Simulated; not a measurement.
# Mg3Cd2S5: a closer look at a trial structure, part 3 of 3

Aim: for this structure of Mg3Cd2S5, compute bands, density of states and charges, tighten the relaxation, compute its phonons and locate the band edges and the effective masses.

DFT PBE, scalar-relativistic, plane waves, PAW. Earlier steps stand in the parts before.

## Step 5: Zone-centre modes

input.yaml reads:

```yaml
crystal:
  lattice:
    - [-1.892222877, 1.892222877, 13.3911949891]
    - [1.892222877, -1.892222877, 13.3911949891]
    - [1.892222877, 1.892222877, -13.3911949891]
  atoms:
    - { symbol: Mg, position: [0.5, 0.5, 0.0] }
    - { symbol: Mg, position: [0.700502472, 0.700502472, 0.0] }
    - { symbol: Mg, position: [0.299497528, 0.299497528, 0.0] }
    - { symbol: Cd, position: [0.8987422927, 0.8987422927, 0.0] }
    - { symbol: Cd, position: [0.1012577073, 0.1012577073, 0.0] }
    - { symbol: S, position: [0.0, 0.0, 0.0] }
    - { symbol: S, position: [0.6006869457, 0.6006869457, 0.0] }
    - { symbol: S, position: [0.2024701386, 0.2024701386, 0.0] }
    - { symbol: S, position: [0.7975298614, 0.7975298614, 0.0] }
    - { symbol: S, position: [0.3993130543, 0.3993130543, 0.0] }
basis:
  ecutwfc: 420
kpoints:
  mp_grid: { grid: [10, 10, 10] }
hamiltonian:
  xc: pbe
scf:
  occupations: { method: fixed }
output:
  eigenvalues: true
phonons:
  method: dfpt
  dielectric: true
  rigid_motions: translations
  eigenvectors: true
```

Started as:

```console
dft run input.yaml --threads 4 --pin off --max-ram 8192MiB --backend cpu --events-out ev --progress --plain --runs-dir out
```

The program printed:

```text
Warning: RAYON_NUM_THREADS=4 ignored (pool sized by the plan → 4); use --threads N
Engine: dft, x86_64-unknown-linux-gnu
Pseudopotentials: kind: paw
Pseudopotential: Mg, paw, valence charge 10, recommended cutoff 420 eV (normal), Mg.paw
Pseudopotential: Cd, paw, valence charge 20, recommended cutoff 420 eV (normal), Cd.paw
Pseudopotential: S, paw, valence charge 6, recommended cutoff 420 eV (normal), S.paw
Functional definition: PBE
  parameter kappa = 0.804
  parameter beta = 0.06672455060314922
  exchange = pbe_x(kappa = kappa, mu = beta*pi^2/3)
  correlation = pbe_c(beta = beta)
Crystal: 10 atoms, lattice volume = 191.789 Å³
Basis set: ecut = 420 eV, 3737 PW (Γ), exchange–correlation on 192×192×192 points (8 copies of the dense FFT grid, shifted against one another)
Bands: 60, of which v1, the nominal top of the filled ones, is band 50 counted from 1 (49 counted from 0)
Symmetry: 16 space group operations
k-points: 282 of 1000 (irreducible under 2 space group operations, time reversal used)
Non-local potential: Mg, projectors of the file, l = 0: 3, l = 1: 2, l = 2: 1
Non-local potential: Cd, projectors of the file, l = 0: 3, l = 1: 2, l = 2: 2, l = 3: 1
Non-local potential: S, projectors of the file, l = 0: 2, l = 1: 2, l = 2: 2
PAW form: soft (Blöchl's): semilocal exchange-correlation on the pseudo side does not see the compensation charge
PAW one-centre angular grid: Mg, 110 points (default); XC on 64 Gauss nodes
PAW one-centre angular grid: Cd, 590 points (default); XC on 64 Gauss nodes
PAW one-centre angular grid: S, 110 points (default); XC on 64 Gauss nodes
Initial density: superposition of atomic densities (neutral atoms: chi_scale 0, normalization atom), corrected by the library's trained network
Initial wavefunctions: pseudopotential atomic-orbital guess
Functional: x = pbe(κ = 0.804, μ = 0.2195149727645171), c = pbe(β = 0.06672455060314922)
SCF iter   1: F=—  HF=-26801.122202 eV  |F-HF|=—  |Δ(HF+E_count)|=         —  Δρ=1.03e-3  dr2=1.71e-2  ethr=1.77e-3  ⟨swp⟩=4.9  Hψ=51376  notcnv=0  defer=2069
preconditioner: auto → Resta (q_TF=auto, 2.448 Å⁻¹)  ε∞=4.8  [insulator: Δε(μ)=0.839 eV  Ē_g=10.637 eV  n_scr=54 (ndim 8)  ℏωp=20.8 eV  f_vac=0.000  ε∞_Penn≈4.8]
SCF iter   2: F=—  HF=-26801.120883 eV  |F-HF|=—  |Δ(HF+E_count)|=   1.32e-3  Δρ=6.42e-4  dr2=3.72e-3  ethr=1.71e-5  ⟨swp⟩=2.7  Hψ=25499  notcnv=0  defer=2256
SCF iter   3: F=—  HF=-26801.120025 eV  |F-HF|=—  |Δ(HF+E_count)|=   8.59e-4  Δρ=2.44e-4  dr2=3.39e-4  ethr=3.72e-6  ⟨swp⟩=2.4  Hψ=20740  notcnv=0  defer=2256
SCF iter   4: F=—  HF=-26801.119951 eV  |F-HF|=—  |Δ(HF+E_count)|=   7.42e-5  Δρ=6.64e-5  dr2=1.15e-5  ethr=3.39e-7  ⟨swp⟩=2.0  Hψ=23877  notcnv=0  defer=2170
SCF iter   5: F=—  HF=-26801.119950 eV  |F-HF|=—  |Δ(HF+E_count)|=   4.97e-7  Δρ=3.42e-5  dr2=1.69e-6  ethr=1.15e-8  ⟨swp⟩=2.0  Hψ=28344  notcnv=0  defer=1562
SCF iter   6: F=—  HF=-26801.119892 eV  |F-HF|=—  |Δ(HF+E_count)|=   5.80e-5  Δρ=6.15e-6  dr2=6.43e-8  ethr=1.69e-9  ⟨swp⟩=2.0  Hψ=28748  notcnv=0  defer=1400
SCF iter   7: F=—  HF=-26801.119892 eV  |F-HF|=—  |Δ(HF+E_count)|=   4.40e-8  Δρ=1.06e-6  dr2=2.33e-9  ethr=6.43e-11  ⟨swp⟩=2.0  Hψ=23765  notcnv=0  defer=1400
SCF iter   8: F=—  HF=-26801.119892 eV  |F-HF|=—  |Δ(HF+E_count)|=   1.30e-9  Δρ=3.30e-7  dr2=2.15e-10  ethr=2.33e-12  ⟨swp⟩=2.0  Hψ=29190  notcnv=0  defer=1400
SCF iter   9: F=-26801.119892 eV  HF=-26801.119892 eV  |F-HF|=7.28e-12  |Δ(HF+E_count)|=  4.73e-11  Δρ=7.93e-8  dr2=1.30e-11  ethr=1.00e-12  ⟨swp⟩=16.5  Hψ=107163  notcnv=0
SCF 1 converged in 9 iterations: F = -26801.119892 eV  dr2 = 1.30e-11
NSCF: frozen V_eff on 51 k-points
DFPT response loops at Γ: preconditioner auto → Resta (q_TF=auto, 2.448 Å⁻¹)  ε∞=8.3 (no band partly filled); β = 1.00, the filter's whole step (`scf.mixing.beta` (0.50) is not read by the response loops at its default; to damp them type it under 1.00, their step now; it binds the ground state too); Broyden in place of MSR1
the run's response loops start from zero, take more passes and end by a threshold: the memory limit or budget leaves too little room for the subspace of the ground state's own states beside the solves, or none could be made (phonons.method)
WARN: field response: the 10×10×10 k-mesh looks too coarse for the field response at k = (0.0000, 0.0000, 0.0000), direct gap 1.728 eV: take ε∞, Z* and everything formed from them as unconverged in the mesh. The response there varies over an interband length of 2.77 Å as this mesh's differences read it, which a coarse mesh reads short; the mesh's real-space period, 37.8 Å, is under 14 times that, 38.8 Å: for the points inside a basis there was no room: the run's memory limit does not hold the making of the basis; else type a denser kpoints.mp_grid, and compare
```

Run time: 65 min. Hardware: 4 threads of Intel Xeon at 2.50GHz (Skylake/Cascade Lake), shared host.

It was stopped at the time limit.

## Step 6: Seeking the band edges over the whole zone

input.yaml reads:

```yaml
crystal:
  lattice:
    - [-1.8923833559, 1.8923833559, 13.3887502907]
    - [1.8923833559, -1.8923833559, 13.3887502907]
    - [1.8923833559, 1.8923833559, -13.3887502907]
  atoms:
    - { symbol: Mg, position: [0.5, 0.5, 0.0] }
    - { symbol: Mg, position: [0.7004339321, 0.7004339321, 0.0] }
    - { symbol: Mg, position: [0.2995660679, 0.2995660679, 0.0] }
    - { symbol: Cd, position: [0.8987316215, 0.8987316215, 0.0] }
    - { symbol: Cd, position: [0.1012683785, 0.1012683785, 0.0] }
    - { symbol: S, position: [0.0, 0.0, 0.0] }
    - { symbol: S, position: [0.60067149, 0.60067149, 0.0] }
    - { symbol: S, position: [0.2024888522, 0.2024888522, 0.0] }
    - { symbol: S, position: [0.7975111478, 0.7975111478, 0.0] }
    - { symbol: S, position: [0.39932851, 0.39932851, 0.0] }
basis:
  ecutwfc: 420
kpoints:
  mp_grid: { grid: [10, 10, 10] }
  band_path: { path: [VBM, CBM], npoints: 2 }
hamiltonian:
  xc: pbe
scf:
  occupations: { method: gaussian, width: 0.02 }
output:
  forces: false
  stress: false
  eigenvalues: true
checkpoint:
  read: start.run
  write: ck
  compress: false
  write_wavefunctions: false
  write_every: 100000
```

Started as:

```console
dft run input.yaml --threads 4 --pin off --max-ram 8192MiB --backend cpu --events-out ev --progress --plain --runs-dir out
```

The program printed (excerpt; [...] marks lines left out):

```text
[...]
SCF converged after 2 iterations
Free energy (F): -26801.119949 eV
[...]
E sigma→0 (E₀):  -26801.119949 eV
Fermi energy:    8.276302 eV
[...]
--- Band table (eV; the first three rows and the last of 102) ---
[...]
```

Wall time 47 s (4 threads of Intel Xeon at 2.50GHz (Skylake/Cascade Lake), shared host); peak memory 1.1 GiB.

start.run is the saved state of the run that this one goes on from.

## Step 7: Eigenvalues a small step from each edge

Edit input.yaml of step 6 so:

```diff
@@ -20,3 +20,2 @@
   mp_grid: { grid: [10, 10, 10] }
-  band_path: { path: [VBM, CBM], npoints: 2 }
 hamiltonian:
@@ -29,2 +28,35 @@
   eigenvalues: true
+  eigenstates:
+    kpoints:
+      - [0.0, 0.5, 0.0]
+      - [-0.006023643, 0.506023643, 0.006023643]
+      - [0.006023643, 0.493976357, -0.006023643]
+      - [0.006023643, 0.493976357, 0.006023643]
+      - [-0.006023643, 0.506023643, -0.006023643]
+      - [0.042617716, 0.542617716, -0.042617716]
+      - [-0.042617716, 0.457382284, 0.042617716]
+      - [0.0, 0.5, 0.008518718]
+      - [0.0, 0.5, -0.008518718]
+      - [0.025875917, 0.534394635, -0.025875917]
+      - [-0.025875917, 0.465605365, 0.025875917]
+      - [0.034394635, 0.525875917, -0.025875917]
+      - [-0.034394635, 0.474124083, 0.025875917]
+      - [0.02460535, 0.52460535, -0.017649846]
+      - [-0.02460535, 0.47539465, 0.017649846]
+      - [0.0, 0.0, 0.5]
+      - [-0.006023643, 0.006023643, 0.506023643]
+      - [0.006023643, -0.006023643, 0.493976357]
+      - [0.006023643, -0.006023643, 0.506023643]
+      - [-0.006023643, 0.006023643, 0.493976357]
+      - [0.042617716, 0.042617716, 0.457382284]
+      - [-0.042617716, -0.042617716, 0.542617716]
+      - [0.0, 0.0, 0.508518718]
+      - [0.0, 0.0, 0.491481282]
+      - [0.025875917, 0.034394635, 0.474124083]
+      - [-0.025875917, -0.034394635, 0.525875917]
+      - [0.034394635, 0.025875917, 0.474124083]
+      - [-0.034394635, -0.025875917, 0.525875917]
+      - [0.02460535, 0.02460535, 0.482350154]
+      - [-0.02460535, -0.02460535, 0.517649846]
+    e_range: [-2.367013, 2.367013]
 checkpoint:
```

Started as:

```console
dft run input.yaml --threads 4 --pin off --max-ram 8192MiB --backend cpu --events-out ev --progress --plain --runs-dir out
```

The program printed (excerpt; [...] marks lines left out):

```text
[...]
NSCF: frozen V_eff on 30 k-points
SCF converged after 2 iterations
Free energy (F): -26801.119949 eV
[...]
E sigma→0 (E₀):  -26801.119949 eV
Fermi energy:    8.276302 eV
[...]
--- Band table (eV; the first three rows and the last of 102) ---
[...]
```

It took 28 s on 4 threads of Intel Xeon at 2.50GHz (Skylake/Cascade Lake), shared host; peak memory 1.1 GiB.

The search puts the valence top at k = (0.000, 0.500, 0.000) and the conduction bottom at (0.000, 0.000, 0.500), 0.87 eV apart.

Curvature masses (electron masses; step 0.02 1/Å; n/a where the band is flat or the point is no extremum):

| carrier | band | x | y | z | [110] | [101] | [011] | [111] |
| --- | --- | --- | --- | --- | --- | --- | --- | --- |
| hole | 50 | 0.59 | 0.19 | n/a | 0.29 | 1.24 | 0.39 | 0.44 |
| hole | 49 | 0.85 | 0.22 | n/a | 0.34 | 1.58 | 0.43 | 0.51 |
| electron | 51 | 0.36 | 0.36 | 1.52 | 0.51 | 0.58 | 0.58 | 0.66 |

Spin-orbit coupling is left out. With atoms this heavy it can split or remix the bands at the edges, so these masses can change.

## Step 8: Summary of results

What follows sums up all 3 parts.

| quantity | value |
| --- | --- |
| gap | 0.87 eV, indirect on the path |
| Bader charges | Mg +1.67, Cd +0.93, S -1.54 to -1.17 e |
| gap over the zone | 0.87 eV, indirect |
| valence top, conduction bottom (fractional k) | (0.000, 0.500, 0.000), (0.000, 0.000, 0.500) |
| hole masses | 0.19 to 1.58 m0 along the directions sampled, bands without a fitted extremum left out |
| electron masses | 0.36 to 1.52 m0 along the directions sampled |

In words: The gap is 0.87 eV, with the valence top at N and the conduction bottom at X on the path. Of the projected weight, the top eV of the valence band is S 3p (96 %), and the lowest eV of the conduction band Cd 5s (69 %) and S 3p (17 %). Bader charges of up to 1.7 e point to polar bonding. The curvatures give 0.36 to 1.52 m0 for electrons and 0.19 to 1.58 m0 for holes. These cover the sampled directions only, and leave out those where a band is flat or has no extremum.
